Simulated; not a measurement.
# InAs: response at fixed volumes, part 2 of 2

This session takes InAs and sets out to find the volume at zero pressure and compute its response at set volumes.

DFT LDA, scalar-relativistic, plane waves, PAW. The cell was made up by rule, so the compound may not exist in this form.

## (6) Phonons at Γ at 1.054 V0

input.yaml

```yaml
crystal:
  lattice:
    - [3.5317, 0.0, 0.0]
    - [0.0, 3.5317, 0.0]
    - [0.0, 0.0, 3.5317]
  atoms:
    - { symbol: In, position: [0.0, 0.0, 0.0] }
    - { symbol: As, position: [0.5, 0.5, 0.5] }
basis:
  ecutwfc: 420
kpoints:
  mp_grid: { grid: [12, 12, 12] }
hamiltonian:
  xc: lda
scf:
  occupations: { method: fermi_dirac, width: 0.15 }
output:
  eigenvalues: true
phonons:
  method: dfpt
  eigenvectors: true
```

The run is started by

```bash
$ dft run input.yaml --threads 1 --pin off --max-ram 1228MiB --backend cpu --events-out ev --progress --plain --runs-dir out
```

Output:

```text
Warning: RAYON_NUM_THREADS=1 ignored (pool sized by the plan → 1); use --threads N
Engine: dft, aarch64-unknown-linux-gnu
Pseudopotentials: kind: paw
Pseudopotential: In, paw, valence charge 13, recommended cutoff 420 eV (normal), In.paw
Pseudopotential: As, paw, valence charge 15, recommended cutoff 420 eV (normal), As.paw
Functional definition: SPW92
  exchange = slater_x
  correlation = pw_c
Crystal: 2 atoms, lattice volume = 44.051 Å³
Basis set: ecut = 420 eV, 847 PW (Γ), exchange–correlation on 48×48×48 points (8 copies of the dense FFT grid, shifted against one another)
Bands: 18, of which v1, the nominal top of the filled ones, is band 14 counted from 1 (13 counted from 0)
Symmetry: 48 space group operations
k-points: 196 of 1728 (irreducible under 8 space group operations, time reversal used)
Non-local potential: In, projectors of the file, l = 0: 2, l = 1: 2, l = 2: 2, l = 3: 2
Non-local potential: As, projectors of the file, l = 0: 2, l = 1: 2, l = 2: 3, l = 3: 1
PAW form: soft (Blöchl's): semilocal exchange-correlation on the pseudo side does not see the compensation charge
PAW frozen core: In, regenerated for the run's functional, and the local potential with it (the file was generated under x = pbe(κ = 0.804, μ = 0.2195149727645171), c = pbe(β = 0.06672455060314922))
PAW frozen core: As, regenerated for the run's functional, and the local potential with it (the file was generated under x = pbe(κ = 0.804, μ = 0.2195149727645171), c = pbe(β = 0.06672455060314922))
PAW one-centre angular grid: In, 590 points (default); XC on 64 Gauss nodes
PAW one-centre angular grid: As, 590 points (default); XC on 64 Gauss nodes
Initial density: superposition of atomic densities (neutral atoms: chi_scale 0, normalization atom), corrected by the library's trained network
Initial wavefunctions: pseudopotential atomic-orbital guess
Functional: x = slater, c = lda
SCF iter   1: F=—  HF=-10230.519422 eV  |F-HF|=—  |Δ(HF+E_count)|=         —  Δρ=7.06e-3  dr2=1.09e-2  ethr=1.77e-3  ⟨swp⟩=5.4  Hψ=36595  notcnv=0  defer=118
automatic band count: the SCF goes on with 22 bands, as 18 were too few: the levels above may hold too much charge
preconditioner: auto → Kerker (q_TF=auto, 2.530 Å⁻¹)  [metal: Δε(μ)=0.015 eV  Ē_g=17.968 eV  σ=0.150 eV  W_gap=0.03  n_scr=18 (ndim 8)  ℏωp=23.7 eV  f_vac=0.000  D(μ)=1.29/eV (n_scr^D=6)]
SCF iter   2: F=—  HF=-10230.515642 eV  |F-HF|=—  |Δ(HF+E_count)|=   3.78e-3  Δρ=3.89e-3  dr2=3.56e-3  ethr=3.88e-5  ⟨swp⟩=1.0  Hψ=5882  notcnv=0  defer=111
SCF iter   3: F=—  HF=-10230.514502 eV  |F-HF|=—  |Δ(HF+E_count)|=   1.14e-3  Δρ=6.42e-4  dr2=2.28e-4  ethr=1.27e-5  ⟨swp⟩=2.0  Hψ=4990  notcnv=0  defer=111
SCF iter   4: F=—  HF=-10230.514443 eV  |F-HF|=—  |Δ(HF+E_count)|=   5.87e-5  Δρ=3.20e-4  dr2=2.91e-5  ethr=8.14e-7  ⟨swp⟩=2.0  Hψ=5656  notcnv=0  defer=111
SCF iter   5: F=—  HF=-10230.514428 eV  |F-HF|=—  |Δ(HF+E_count)|=   1.46e-5  Δρ=5.39e-5  dr2=1.91e-6  ethr=1.04e-7  ⟨swp⟩=2.0  Hψ=6324  notcnv=0  defer=111
SCF iter   6: F=—  HF=-10230.514428 eV  |F-HF|=—  |Δ(HF+E_count)|=   5.29e-7  Δρ=3.52e-5  dr2=4.52e-7  ethr=6.82e-9  ⟨swp⟩=2.0  Hψ=6748  notcnv=0  defer=111
SCF iter   7: F=—  HF=-10230.514427 eV  |F-HF|=—  |Δ(HF+E_count)|=   4.17e-7  Δρ=7.13e-6  dr2=1.28e-8  ethr=1.62e-9  ⟨swp⟩=2.0  Hψ=6775  notcnv=0  defer=111
SCF iter   8: F=—  HF=-10230.514427 eV  |F-HF|=—  |Δ(HF+E_count)|=   4.08e-9  Δρ=1.41e-6  dr2=5.65e-10  ethr=4.56e-11  ⟨swp⟩=2.0  Hψ=6430  notcnv=0  defer=111
SCF iter   9: F=-10230.514427 eV  HF=-10230.514427 eV  |F-HF|=3.64e-12  |Δ(HF+E_count)|=  1.27e-10  Δρ=1.33e-7  dr2=6.32e-12  ethr=1.00e-12  ⟨swp⟩=7.6  Hψ=23505  notcnv=0
SCF 1 converged in 9 iterations: F = -10230.514427 eV  dr2 = 6.32e-12
DFPT response loops at Γ: preconditioner auto → Kerker (q_TF=auto, 2.530 Å⁻¹) (partly filled bands, converged f_vac=0.000); β = 1.00, the filter's whole step (`scf.mixing.beta` (0.50) is not read by the response loops under this deck's `scf.mixing.preconditioner`; to damp them name `kerker` or `kerker_dos`, under which they read `scf.mixing.beta`, and type it under 1.00, their step now; both keys bind the ground state too); Broyden in place of MSR1
SCF converged after 9 iterations
Free energy (F): -10230.514427 eV
Harris-Foulkes:  -10230.514427 eV  (|F-HF|=3.64e-12)
Internal energy: -10230.421884 eV  (E = F + TS)
E sigma→0 (E₀):  -10230.468156 eV
Entropy (-TS):   -0.092543 eV (-46.272 meV/atom)
Fermi energy:    10.948245 eV
--- Per-component energies (eV) ---
  E_band       = -234.072281
  E_kinetic    = 345.472799
  E_local      = -2582.150420  (includes V_loc(G=0)·N_el)
  E_nonlocal   = -296.062331
  E_hartree    = 1275.795325
  E_xc         = -293.055968
  E_vxc        = -181.184390  (∫ρ·V_xc dr)
  E_paw        = -5766.217369  (= ΣΔE_a)
  E_vpaw       = -71.738579  (= ΣTr[D̂ρ^β])
  E_aug_tail   = 0.000034  (compensation charges beyond the density's cutoff)
  E_ewald      = -2916.563722
  E_core_change = 2.359766  (= ΣΔE_core)
  E_smearing   = -0.092543  (= −TS)
  E_closure    = 0.000000  (closes the sum)
  Σ components = -10230.514427   (vs F -10230.514427, Δ=0.00e0)
--- Band table (eV; the first three rows and the last of 196) ---
  k-point 0: bands = ["-24.8300", "-24.8300", "-24.8277", "-24.8277", "-24.8277", "-3.4590", "-3.4590", "-3.2381", "-3.2381", "-3.2381", "-1.8197", "8.5339", "10.1800", "10.1800", "10.1800", "15.9679", "15.9679", "20.3993", "20.3993", "20.3993", "25.2997", "25.2997"]
  k-point 1: bands = ["-24.8300", "-24.8296", "-24.8278", "-24.8278", "-24.8277", "-3.4579", "-3.4468", "-3.2440", "-3.2440", "-3.2377", "-1.7499", "7.9650", "10.2608", "10.2608", "10.4755", "16.0267", "16.4029", "20.0051", "20.0396", "20.0396", "24.8133", "24.8133"]
  k-point 2: bands = ["-24.8299", "-24.8286", "-24.8280", "-24.8280", "-24.8277", "-3.4548", "-3.4140", "-3.2599", "-3.2599", "-3.2364", "-1.5445", "6.8595", "10.4968", "10.4968", "10.9403", "16.2013", "17.2537", "19.1383", "19.1383", "19.4089", "23.4566", "24.6873"]
  k-point 195: bands = ["-24.8306", "-24.8306", "-24.8306", "-24.8215", "-24.8215", "-3.4362", "-3.4362", "-3.4362", "-3.1341", "-3.1341", "1.7042", "8.7505", "8.7505", "8.7505", "9.5585", "10.7859", "10.7859", "10.7859", "28.4415", "28.4415", "28.4415", "31.0299"]
--- Phonons (Γ-DFPT): 2 representative perturbations + reference, on 196 of 1728 k-points (Σ response iterations 6) ---
  k mesh reduced under 8 symmetry operations, with k and −k counted as one. Each operation leaves every solved perturbation unchanged. A smaller set is not used because it would not reduce the number of displacements times k-points to solve
  ASR residual: 6.652e-5 → 0.000e0 eV/Å²; symmetrization residual: 1.331e-5 eV/Å²
  ASR residual per site (eV/Å²): 6.65e-5 3.10e-5
  Γ frequencies (cm⁻¹): 0.00 0.00 0.00 72.28 72.28 72.28
  non-analytic LO–TO correction: not included (Born effective charges unavailable; polar crystals: no LO–TO splitting at Γ)
```

Wall time 79 s (1 thread of an Arm CPU, shared host); peak memory 0.76 GiB.

Optical levels at the zone centre, without the three acoustic modes (i: imaginary):

```
cm⁻¹  meV  modes
  72  9.0      3
```

Displacements in the lowest optical mode (72 cm⁻¹), eigenvector over the root of the mass, scaled so that the longest move is 1. It is one member of a degenerate level, so its direction within the level is arbitrary.

```
atom     x     y      z
 In1  0.00  0.00   0.65
 As2  0.00  0.00  -1.00
```

## (7) Single point at 0.888 V0

input.yaml, as its differences from that of step 6:

```diff
@@ -2,5 +2,5 @@
   lattice:
-    - [3.5317, 0.0, 0.0]
-    - [0.0, 3.5317, 0.0]
-    - [0.0, 0.0, 3.5317]
+    - [3.3356, 0.0, 0.0]
+    - [0.0, 3.3356, 0.0]
+    - [0.0, 0.0, 3.3356]
   atoms:
@@ -17,5 +17,4 @@
 output:
+  forces: true
+  stress: true
   eigenvalues: true
-phonons:
-  method: dfpt
-  eigenvectors: true
```

The run is started by

```bash
$ dft run input.yaml --threads 1 --pin off --max-ram 1228MiB --backend cpu --events-out ev --progress --plain --runs-dir out
```

Output:

```text
Warning: RAYON_NUM_THREADS=1 ignored (pool sized by the plan → 1); use --threads N
[... 7 set-up lines as earlier in the session ...]
Crystal: 2 atoms, lattice volume = 37.113 Å³
Basis set: ecut = 420 eV, 739 PW (Γ)
Bands: 18, of which v1, the nominal top of the filled ones, is band 14 counted from 1 (13 counted from 0)
[... 1 set-up line as earlier in the session ...]
Space group: Pm-3m (ITA 221), of the structure as read, at distance tolerance 3.3e-5 Å
k-points: 84 of 1728
[... 10 set-up lines as earlier in the session ...]
SCF iter   1: F=—  HF=-10230.367916 eV  |F-HF|=—  |Δ(HF+E_count)|=         —  Δρ=8.23e-3  dr2=1.21e-2  ethr=1.77e-3  ⟨swp⟩=5.4  Hψ=15795  notcnv=0  defer=21
automatic band count: the SCF goes on with 22 bands, as 18 were too few: the levels above may hold too much charge
preconditioner: auto → none  [metal: Δε(μ)=0.032 eV  Ē_g=19.149 eV  σ=0.150 eV  W_gap=0.05  n_scr=6 (ndim 8)  ℏωp=25.9 eV  f_vac=0.000  D(μ)=1.11/eV (n_scr^D=6)  sad-step TF]
SCF iter   2: F=—  HF=-10230.364096 eV  |F-HF|=—  |Δ(HF+E_count)|=   3.82e-3  Δρ=4.61e-3  dr2=3.99e-3  ethr=4.32e-5  ⟨swp⟩=1.0  Hψ=2523  notcnv=0  defer=16
SCF iter   3: F=—  HF=-10230.362817 eV  |F-HF|=—  |Δ(HF+E_count)|=   1.28e-3  Δρ=6.82e-4  dr2=2.37e-4  ethr=1.42e-5  ⟨swp⟩=2.0  Hψ=2152  notcnv=0  defer=16
SCF iter   4: F=—  HF=-10230.362745 eV  |F-HF|=—  |Δ(HF+E_count)|=   7.26e-5  Δρ=2.23e-4  dr2=3.74e-5  ethr=8.47e-7  ⟨swp⟩=2.0  Hψ=2908  notcnv=0  defer=16
SCF iter   5: F=—  HF=-10230.362725 eV  |F-HF|=—  |Δ(HF+E_count)|=   1.94e-5  Δρ=1.01e-4  dr2=4.36e-6  ethr=1.33e-7  ⟨swp⟩=2.0  Hψ=2883  notcnv=0  defer=16
SCF iter   6: F=—  HF=-10230.362723 eV  |F-HF|=—  |Δ(HF+E_count)|=   1.92e-6  Δρ=1.82e-5  dr2=1.75e-7  ethr=1.56e-8  ⟨swp⟩=2.7  Hψ=2977  notcnv=0  defer=16
SCF iter   7: F=-10230.362723 eV  HF=-10230.362723 eV  |F-HF|=5.11e-9  |Δ(HF+E_count)|=   4.21e-8  Δρ=3.62e-6  dr2=4.09e-9  ethr=3.57e-10  ⟨swp⟩=7.4  Hψ=8061  notcnv=0
SCF 1 converged in 7 iterations: F = -10230.362723 eV  dr2 = 4.09e-9
SCF converged after 7 iterations
Free energy (F): -10230.362723 eV
Harris-Foulkes:  -10230.362723 eV  (|F-HF|=5.11e-9)
Internal energy: -10230.282362 eV  (E = F + TS)
E sigma→0 (E₀):  -10230.322542 eV
Entropy (-TS):   -0.080362 eV (-40.181 meV/atom)
Fermi energy:    13.948500 eV
--- Per-component energies (eV) ---
  E_band       = -158.907962
  E_kinetic    = 351.498197
  E_local      = -2318.286102  (includes V_loc(G=0)·N_el)
  E_nonlocal   = -295.516194
  E_hartree    = 1180.479814
  E_xc         = -295.889897
  E_vxc        = -184.872556  (∫ρ·V_xc dr)
  E_paw        = -5766.899410  (= ΣΔE_a)
  E_vpaw       = -72.694721  (= ΣTr[D̂ρ^β])
  E_aug_tail   = 0.000034  (compensation charges beyond the density's cutoff)
  E_ewald      = -3088.028569
  E_core_change = 2.359766  (= ΣΔE_core)
  E_smearing   = -0.080362  (= −TS)
  E_closure    = -0.000000  (closes the sum)
  Σ components = -10230.362723   (vs F -10230.362723, Δ=0.00e0)
--- Forces (eV/Å), atoms counted from 1 ---
  atom   1  In    -0.00000000    -0.00000000     0.00000000
  atom   2  As     0.00000000     0.00000000    -0.00000000
  max |Σ_I F_I| component: 3.35e-30 eV/Å
--- Stress (GPa, compression-positive) ---
       12.149020      -0.000000       0.000000
        0.000000      12.149020      -0.000000
        0.000000      -0.000000      12.149020
  P = ⅓ Tr σ = 12.1490 GPa (121.490 kbar)
--- Band table (eV; the first three rows and the last of 84) ---
  k-point 0: bands = ["-21.9529", "-21.9529", "-21.9465", "-21.9465", "-21.9465", "-0.8711", "-0.8711", "-0.5041", "-0.5041", "-0.5041", "-0.2392", "12.4654", "12.8878", "12.8878", "12.8878", "18.8680", "18.8680", "25.1531", "25.1531", "25.1531", "29.4879", "29.4879"]
  k-point 1: bands = ["-21.9529", "-21.9521", "-21.9467", "-21.9467", "-21.9464", "-0.8690", "-0.8525", "-0.5145", "-0.5145", "-0.5034", "-0.1530", "11.2470", "12.9894", "12.9894", "13.7500", "18.9234", "19.4232", "24.6115", "24.6115", "24.6513", "28.4792", "28.6817"]
  k-point 2: bands = ["-21.9528", "-21.9500", "-21.9472", "-21.9472", "-21.9464", "-0.8633", "-0.8034", "-0.5427", "-0.5427", "-0.5013", "0.1039", "9.6979", "13.2867", "13.2867", "14.4535", "19.0873", "20.7235", "23.3518", "23.3518", "23.6804", "26.9863", "28.6711"]
  k-point 83: bands = ["-21.9527", "-21.9527", "-21.9527", "-21.9353", "-21.9353", "-0.8643", "-0.8643", "-0.8643", "-0.3354", "-0.3354", "4.6745", "11.3082", "11.3082", "11.3082", "13.0819", "13.2244", "13.2244", "13.2244", "34.0180", "34.0180", "34.0180", "35.9127"]
```

Run time: 7.3 s. Hardware: 1 thread of an Arm CPU, shared host; peak memory 0.34 GiB.

## (8) Phonons at Γ at 0.888 V0

input.yaml, as its differences from that of step 7:

```diff
@@ -17,4 +17,5 @@
 output:
-  forces: true
-  stress: true
   eigenvalues: true
+phonons:
+  method: dfpt
+  eigenvectors: true
```

The run is started by

```bash
$ dft run input.yaml --threads 1 --pin off --max-ram 1228MiB --backend cpu --events-out ev --progress --plain --runs-dir out
```

Output:

```text
Warning: RAYON_NUM_THREADS=1 ignored (pool sized by the plan → 1); use --threads N
[... 7 set-up lines as earlier in the session ...]
Crystal: 2 atoms, lattice volume = 37.113 Å³
Basis set: ecut = 420 eV, 739 PW (Γ), exchange–correlation on 48×48×48 points (8 copies of the dense FFT grid, shifted against one another)
Bands: 18, of which v1, the nominal top of the filled ones, is band 14 counted from 1 (13 counted from 0)
[... 1 set-up line as earlier in the session ...]
k-points: 196 of 1728 (irreducible under 8 space group operations, time reversal used)
[... 10 set-up lines as earlier in the session ...]
SCF iter   1: F=—  HF=-10230.367887 eV  |F-HF|=—  |Δ(HF+E_count)|=         —  Δρ=8.25e-3  dr2=1.21e-2  ethr=1.77e-3  ⟨swp⟩=5.4  Hψ=36765  notcnv=0  defer=51
automatic band count: the SCF goes on with 22 bands, as 18 were too few: the levels above may hold too much charge
preconditioner: auto → none  [metal: Δε(μ)=0.032 eV  Ē_g=19.149 eV  σ=0.150 eV  W_gap=0.05  n_scr=6 (ndim 8)  ℏωp=25.9 eV  f_vac=0.000  D(μ)=1.11/eV (n_scr^D=6)  sad-step TF]
SCF iter   2: F=—  HF=-10230.364085 eV  |F-HF|=—  |Δ(HF+E_count)|=   3.80e-3  Δρ=4.60e-3  dr2=3.97e-3  ethr=4.34e-5  ⟨swp⟩=1.0  Hψ=5894  notcnv=0  defer=44
SCF iter   3: F=—  HF=-10230.362809 eV  |F-HF|=—  |Δ(HF+E_count)|=   1.28e-3  Δρ=6.50e-4  dr2=2.27e-4  ethr=1.42e-5  ⟨swp⟩=2.0  Hψ=5003  notcnv=0  defer=44
SCF iter   4: F=—  HF=-10230.362741 eV  |F-HF|=—  |Δ(HF+E_count)|=   6.83e-5  Δρ=2.31e-4  dr2=4.00e-5  ethr=8.11e-7  ⟨swp⟩=2.0  Hψ=6764  notcnv=0  defer=44
SCF iter   5: F=—  HF=-10230.362723 eV  |F-HF|=—  |Δ(HF+E_count)|=   1.86e-5  Δρ=9.92e-5  dr2=5.17e-6  ethr=1.43e-7  ⟨swp⟩=2.0  Hψ=6689  notcnv=0  defer=44
SCF iter   6: F=—  HF=-10230.362724 eV  |F-HF|=—  |Δ(HF+E_count)|=   1.62e-6  Δρ=1.98e-5  dr2=2.32e-7  ethr=1.85e-8  ⟨swp⟩=3.0  Hψ=6849  notcnv=0  defer=44
SCF iter   7: F=—  HF=-10230.362723 eV  |F-HF|=—  |Δ(HF+E_count)|=   9.29e-7  Δρ=1.82e-6  dr2=1.59e-9  ethr=8.27e-10  ⟨swp⟩=2.0  Hψ=6725  notcnv=0  defer=44
SCF iter   8: F=—  HF=-10230.362723 eV  |F-HF|=—  |Δ(HF+E_count)|=  2.16e-10  Δρ=7.52e-7  dr2=1.58e-10  ethr=5.67e-12  ⟨swp⟩=2.0  Hψ=4596  notcnv=0  defer=44
SCF iter   9: F=-10230.362723 eV  HF=-10230.362723 eV  |F-HF|=3.64e-12  |Δ(HF+E_count)|=  1.20e-10  Δρ=4.95e-8  dr2=6.56e-13  ethr=1.00e-12  ⟨swp⟩=7.4  Hψ=23249  notcnv=0
SCF 1 converged in 9 iterations: F = -10230.362723 eV  dr2 = 6.56e-13
DFPT response loops at Γ: preconditioner auto → Kerker (q_TF=auto, 2.603 Å⁻¹) (partly filled bands, converged f_vac=0.000); β = 1.00, the filter's whole step (`scf.mixing.beta` (0.50) is not read by the response loops under this deck's `scf.mixing.preconditioner`; to damp them name `kerker` or `kerker_dos`, under which they read `scf.mixing.beta`, and type it under 1.00, their step now; both keys bind the ground state too); Broyden in place of MSR1
SCF converged after 9 iterations
Free energy (F): -10230.362723 eV
Harris-Foulkes:  -10230.362723 eV  (|F-HF|=3.64e-12)
Internal energy: -10230.282362 eV  (E = F + TS)
E sigma→0 (E₀):  -10230.322542 eV
Entropy (-TS):   -0.080362 eV (-40.181 meV/atom)
Fermi energy:    13.948481 eV
--- Per-component energies (eV) ---
  E_band       = -158.910582
  E_kinetic    = 351.498076
  E_local      = -2318.288118  (includes V_loc(G=0)·N_el)
  E_nonlocal   = -295.516323
  E_hartree    = 1180.481511
  E_xc         = -295.889836
  E_vxc        = -184.872474  (∫ρ·V_xc dr)
  E_paw        = -5766.898902  (= ΣΔE_a)
  E_vpaw       = -72.694754  (= ΣTr[D̂ρ^β])
  E_aug_tail   = 0.000034  (compensation charges beyond the density's cutoff)
  E_ewald      = -3088.028569
  E_core_change = 2.359766  (= ΣΔE_core)
  E_smearing   = -0.080362  (= −TS)
  E_closure    = -0.000000  (closes the sum)
  Σ components = -10230.362723   (vs F -10230.362723, Δ=0.00e0)
--- Band table (eV; the first three rows and the last of 196) ---
  k-point 0: bands = ["-21.9531", "-21.9531", "-21.9466", "-21.9466", "-21.9466", "-0.8712", "-0.8712", "-0.5042", "-0.5042", "-0.5042", "-0.2393", "12.4654", "12.8878", "12.8878", "12.8878", "18.8679", "18.8679", "25.1530", "25.1530", "25.1530", "29.4879", "29.4879"]
  k-point 1: bands = ["-21.9530", "-21.9523", "-21.9468", "-21.9468", "-21.9466", "-0.8691", "-0.8526", "-0.5146", "-0.5146", "-0.5034", "-0.1530", "11.2470", "12.9894", "12.9894", "13.7499", "18.9234", "19.4232", "24.6115", "24.6115", "24.6513", "28.4792", "28.6817"]
  k-point 2: bands = ["-21.9530", "-21.9502", "-21.9474", "-21.9474", "-21.9465", "-0.8633", "-0.8035", "-0.5427", "-0.5427", "-0.5013", "0.1039", "9.6979", "13.2867", "13.2867", "14.4535", "19.0873", "20.7235", "23.3517", "23.3517", "23.6804", "26.9863", "28.6711"]
  k-point 195: bands = ["-21.9529", "-21.9529", "-21.9529", "-21.9355", "-21.9355", "-0.8644", "-0.8644", "-0.8644", "-0.3354", "-0.3354", "4.6745", "11.3082", "11.3082", "11.3082", "13.0819", "13.2244", "13.2244", "13.2244", "34.0180", "34.0180", "34.0180", "35.9127"]
--- Phonons (Γ-DFPT): 2 representative perturbations + reference, on 196 of 1728 k-points (Σ response iterations 6) ---
  k mesh reduced under 8 symmetry operations, with k and −k counted as one. Each operation leaves every solved perturbation unchanged. A smaller set is not used because it would not reduce the number of displacements times k-points to solve
  ASR residual: 6.584e-5 → 0.000e0 eV/Å²; symmetrization residual: 4.266e-6 eV/Å²
  ASR residual per site (eV/Å²): 6.58e-5 5.61e-5
  Γ frequencies (cm⁻¹): 0.00 0.00 0.00 134.12 134.12 134.12
  non-analytic LO–TO correction: not included (Born effective charges unavailable; polar crystals: no LO–TO splitting at Γ)
```

Run time: 70 s. Hardware: 1 thread of an Arm CPU, shared host; peak memory 0.7 GiB.

The optical modes at Γ, the three translations left out (i: imaginary):

```
cm⁻¹  modes
 134      3
```

Displacements in the lowest optical mode (134 cm⁻¹), eigenvector over the root of the mass, scaled so that the longest move is 1. It is one member of a degenerate level, so its direction within the level is arbitrary.

```
atom     x     y      z
 In1  0.00  0.00   0.65
 As2  0.00  0.00  -1.00
```

## (9) The volumes side by side

Pressures: 12.1, -2.8 GPa. Modes by rank, without the LO field; the k mesh follows the cell.

|  | 0.888 V0 | 1.054 V0 |
| --- | --- | --- |
| volume (Å³/atom) | 18.56 | 22.03 |
| gap on the mesh (eV) | 0.00 | 0.00 |
| mode 1 (cm⁻¹) | 134 | 72 |

## (10) Summary of results

This closing draws on all 2 parts.

```
                                            quantity                     value
reference volume V0, last point of the coarse search  20.90 Å³/atom at 0.0 GPa
                           pressure, gap at 1.054 V0    -2.8 GPa, none (metal)
                      optical modes at Γ at 1.054 V0                   72 cm⁻¹
                           pressure, gap at 0.888 V0    12.1 GPa, none (metal)
                      optical modes at Γ at 0.888 V0                  134 cm⁻¹
```

What this shows: No zone-centre mode at 1.054 V0 is imaginary. That tests stability at Γ alone. All optical modes at Γ at 0.888 V0 are real. From the smallest to the largest volume the highest mode goes from 134 to 72 cm⁻¹ and the lowest from 134 to 72 cm⁻¹. In a metal such response values depend on mesh and smearing, which were not converged here.
